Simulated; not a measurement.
# TlClO4: how the settings move a single-point run

Question: which choices in the input matter for TlClO4?

Computed with an electronic-structure code (reference: DFT, LDA, all-electron LAPW, scalar-relativistic, unless a step's input says otherwise).

1 further run of the same task is left out (it didn't finish).

**1. The system as given**

It takes space group F-43m (No. 216, cubic). The conventional cell has a = 7.610 Å, b = 7.610 Å, c = 7.610 Å, α = 90.00°, β = 90.00°, γ = 90.00°. Tl (site symmetry -43m) is surrounded by 12 O at 3.15 Å. Around Cl (site symmetry -43m) lie 4 O at 1.67 Å. O (site symmetry 3m) has 1 Cl at 1.67 Å as nearest neighbours.

As a file:

```
CELL_PARAMETERS angstrom
0.00000 3.80500 3.80500
3.80500 0.00000 3.80500
3.80500 3.80500 0.00000
ATOMIC_POSITIONS crystal
Tl 0.50000 0.50000 0.50000
Cl 0.00000 0.00000 0.00000
O 0.12700 0.12700 0.12700
O 0.61900 0.12700 0.12700
O 0.12700 0.12700 0.61900
O 0.12700 0.61900 0.12700
```

**2. The reference run**

input.yaml

```yaml
crystal:
  lattice:
    - [0.0, 3.805, 3.805]
    - [3.805, 0.0, 3.805]
    - [3.805, 3.805, 0.0]
  atoms:
    - { symbol: Tl, position: [0.5, 0.5, 0.5] }
    - { symbol: Cl, position: [0.0, 0.0, 0.0] }
    - { symbol: O, position: [0.127, 0.127, 0.127] }
    - { symbol: O, position: [0.619, 0.127, 0.127] }
    - { symbol: O, position: [0.127, 0.127, 0.619] }
    - { symbol: O, position: [0.127, 0.619, 0.127] }
kpoints:
  mp_grid: { grid: [5, 5, 5] }
  band_path:
    path:
      - [0.0, 0.0, 0.0]
      - [-0.5, -0.5, 0.0]
      - [-0.375, -0.375, 0.25]
      - [-0.375, 0.0, 0.375]
      - [0.0, 0.0, 0.0]
      - [0.0, 0.0, 0.5]
      - [-0.5, -0.25, 0.25]
      - [-0.5, -0.5, 0.0]
    npoints: 14
scf:
  occupations: { method: fermi_dirac, width: 0.01 }
hamiltonian:
  xc: lda
  pseudopotentials: { kind: all_electron, lapw: { basis_error: 0.0005 } }
output:
  forces: true
  stress: true
  eigenvalues: true
  populations: true
  dos: { projected: true, de: 0.2, e_range: [-14, 8] }
```

On the command line:

```
$ dft run input.yaml --threads 2 --pin off --max-ram 5120MiB --backend cpu --events-out ev --progress --plain --runs-dir out
```

Excerpt of the output:

```text
[...]
Basis set: ecut = 530.1274032387682 eV, 3119 PW (Γ), exchange–correlation at level 2
[...]
k-points: 10 of 125 (time reversal used)
[...]
SCF iter   1: F=—  HF=-571140.993325 eV  |F-HF|=—  |Δ(HF+E_count)|=         —  Δρ=1.09e-1  dr2=2.05e1  ethr=2.10e-2  ⟨swp⟩=2.0  Hψ=3764  notcnv=0
preconditioner: auto → Resta (q_TF=auto, 2.676 Å⁻¹)  ε∞=3.5  [insulator: Δε(μ)=1.951 eV  Ē_g=14.795 eV  σ=0.010 eV  W_gap=1.00  n_scr=26 (ndim 8)  ℏωp=23.5 eV  f_vac=0.253  D(μ)=0.00/eV (n_scr^D=0)  ε∞_Penn≈3.5]
[...]
SCF iter   2: F=—  HF=-571135.648402 eV  |F-HF|=—  |Δ(HF+E_count)|=    5.34e0  Δρ=3.41e-2  dr2=9.15e-1  ethr=9.34e-4  ⟨swp⟩=2.1  Hψ=2984  notcnv=0
[...]
SCF iter   9: F=—  HF=-571134.819422 eV  |F-HF|=—  |Δ(HF+E_count)|=   1.57e-5  Δρ=1.89e-5  dr2=8.43e-7  ethr=1.03e-8  ⟨swp⟩=3.0  Hψ=1741  notcnv=0
SCF iter  10: F=-571134.819423 eV  HF=-571134.819423 eV  |F-HF|=2.05e-8  |Δ(HF+E_count)|=   1.27e-6  Δρ=5.75e-6  dr2=6.32e-8  ethr=8.61e-10  ⟨swp⟩=3.0  Hψ=1725  notcnv=0
[...]
SCF converged after 10 iterations
Free energy (F): -571134.819423 eV
[...]
E sigma→0 (E₀):  -571134.819423 eV
Fermi energy:    3.981073 eV
[...]
  P = ⅓ Tr σ = -17.0473 GPa (-170.473 kbar)
[...]
```

Run time: 76 s. Hardware: 2 threads of Intel Xeon 6975P-C (Granite Rapids), shared host; peak memory 0.74 GiB.

**3. Changed: mp_grid.grid [4, 4, 4], n_extra_bands 16**

input.yaml: that of step 2 with these lines changed.

```diff
@@ -13,3 +13,3 @@
 kpoints:
-  mp_grid: { grid: [5, 5, 5] }
+  mp_grid: { grid: [4, 4, 4] }
   band_path:
@@ -27,2 +27,3 @@
   occupations: { method: fermi_dirac, width: 0.01 }
+  n_extra_bands: 16
 hamiltonian:
@@ -35,2 +36 @@
   populations: true
-  dos: { projected: true, de: 0.2, e_range: [-14, 8] }
```

On the command line:

```
$ dft run input.yaml --threads 2 --pin off --max-ram 5120MiB --backend cpu --events-out ev --progress --plain --runs-dir out
```

Output, cut to the lines that bear on the results:

```text
Tl: projections on atomic orbitals take those of the free atom 1s2 2s2 2p6 3s2 3p6 3d10 4s2 4p6 4d10 4f14 5s2 5p6 5d10 6s2 6p1, of charge +0.00 (hamiltonian.pseudopotentials.projection_atoms)
Cl: projections on atomic orbitals take those of the free atom 1s2 2s2 2p6 3s2 3p5, of charge +0.00 (hamiltonian.pseudopotentials.projection_atoms)
O: projections on atomic orbitals take those of the free atom 1s2 2s2 2p4, of charge +0.00 (hamiltonian.pseudopotentials.projection_atoms)
LAPW: plane waves up to 11.796 Å⁻¹, error target 5.0e-4 eV per atom; small_component_spin mean_spin; O in spheres of 0.828 Å, 8 of its electrons in bands, Dirac shells []; Cl in spheres of 0.846 Å, 15 of its electrons in bands, Dirac shells []; Tl in spheres of 1.074 Å, 51 of its [...]
scf.n_extra_bands = 16 over 49 filled bands (N_el = 98.0): the run solves 65 bands
[...]
Pseudopotentials: kind: all_electron
Pseudopotential: Tl, LAPW, valence charge 51, Koelling and Harmon's equation, gaussian nucleus
Pseudopotential: Cl, LAPW, valence charge 15, Koelling and Harmon's equation, gaussian nucleus
Pseudopotential: O, LAPW, valence charge 8, Koelling and Harmon's equation, gaussian nucleus
Functional definition: SPW92
[...]
Crystal: 6 atoms, lattice volume = 110.178 Å³
Basis set: ecut = 530.1274032387682 eV, 3119 PW (Γ), exchange–correlation at level 2
[...]
Space group: F-43m (ITA 216), of the structure as read, at distance tolerance 4.8e-5 Å
k-points: 8 of 64 (time reversal used)
[...]
SCF iter   1: F=—  HF=-571140.993116 eV  |F-HF|=—  |Δ(HF+E_count)|=         —  Δρ=1.09e-1  dr2=2.05e1  ethr=2.09e-2  ⟨swp⟩=2.1  Hψ=3229  notcnv=0
[...]
the basis was enlarged: its passes take 246.0 KiB over the memory plan, 2 of 2 planned eigensolver slots
[...]
SCF iter  10: F=-571134.817605 eV  HF=-571134.817605 eV  |F-HF|=1.21e-8  |Δ(HF+E_count)|=   5.17e-7  Δρ=2.86e-6  dr2=1.69e-8  ethr=4.40e-10  ⟨swp⟩=3.0  Hψ=1459  notcnv=0
[...]
NSCF: frozen V_eff on 99 k-points
SCF converged after 10 iterations
Free energy (F): -571134.817605 eV
[...]
E sigma→0 (E₀):  -571134.817605 eV
Fermi energy:    3.980450 eV
[...]
--- Forces (eV/Å), atoms counted from 1 ---
  atom   1  Tl    -0.00000000     0.00000000    -0.00000000
  atom   2  Cl    -0.00000000     0.00000000    -0.00000000
  atom   3  O     -2.87434736    -2.87434736    -2.87434736
  atom   4  O     -2.87434736     2.87434736     2.87434736
  atom   5  O      2.87434736     2.87434736    -2.87434736
  atom   6  O      2.87434736    -2.87434736     2.87434736
[...]
--- Stress (GPa, compression-positive) ---
      -17.050415       0.000000      -0.000000
        0.000000     -17.050415       0.000000
       -0.000000       0.000000     -17.050415
  P = ⅓ Tr σ = -17.0504 GPa (-170.504 kbar)
--- Band table (eV; the first three rows and the last of 8) ---
[...]
--- Löwdin populations: 6 sites ---
  site symbol       q [e]
     0     Tl     80.5508
     1     Cl     14.9702
     2      O      8.4966
     3      O      8.4966
     4      O      8.4966
     5      O      8.4966
  spilling = 0.003788 (of n_electrons = 130.000000)
```

Wall time 69 s (2 threads of Intel Xeon 6975P-C (Granite Rapids), shared host); peak memory 0.72 GiB.

Changing the k-point mesh and band count hardly moves the energy: +0.3 meV/atom.

**4. Side by side**

| run | ending | energy change | pressure (GPa) | gap (eV) | force (eV/Å) | cycles | time |
| --- | --- | --- | --- | --- | --- | --- | --- |
| reference | converged | 0 | -17.0 | 1.17 | 4.97 | 10 | 76 s |
| 1: mp_grid.grid [4, 4, 4], n_extra_bands 16 | converged | +0.3 meV/atom | -17.1 | 1.17 | 4.98 | 10 | 69 s |

Times don't compare one to one where runs were asked for different outputs or read a saved state (see the inputs); cycles may leave out searches for a lower state.

Residual by cycle in the longest SCF loop of each run; runs are numbered as in the table. The quantity is the density residual dr2, in eV.

| cycle | reference | run 1 |
| --- | --- | --- |
| 1 | 20.5 | 20.5 |
| 2 | 0.915 | 1.64 |
| 3 | 0.341 | 0.302 |
| 4 | 0.0187 | 0.0175 |
| 5 | 0.00233 | 0.00148 |
| 6 | 1.7e-4 | 1.3e-4 |
| 7 | 4.8e-5 | 2.6e-5 |
| 8 | 1.0e-5 | 9.5e-6 |
| 9 | 8.4e-7 | 4.3e-7 |
| 10 | 6.3e-8 | 1.7e-8 |

What this shows: Changing the k-point mesh and band count leaves the energy as it was (+0.3 meV/atom). The structure is not at rest: the sound run finds -17 GPa, so these are no properties of the relaxed crystal.  The gap of the reference lacks spin-orbit coupling, though the cell holds Tl.

These are semilocal Kohn-Sham gaps, which aren't the measured quantity. Such gaps usually fall short of the measured ones; spin-orbit coupling, left out here, narrows gaps with Tl, so the two errors partly cancel.
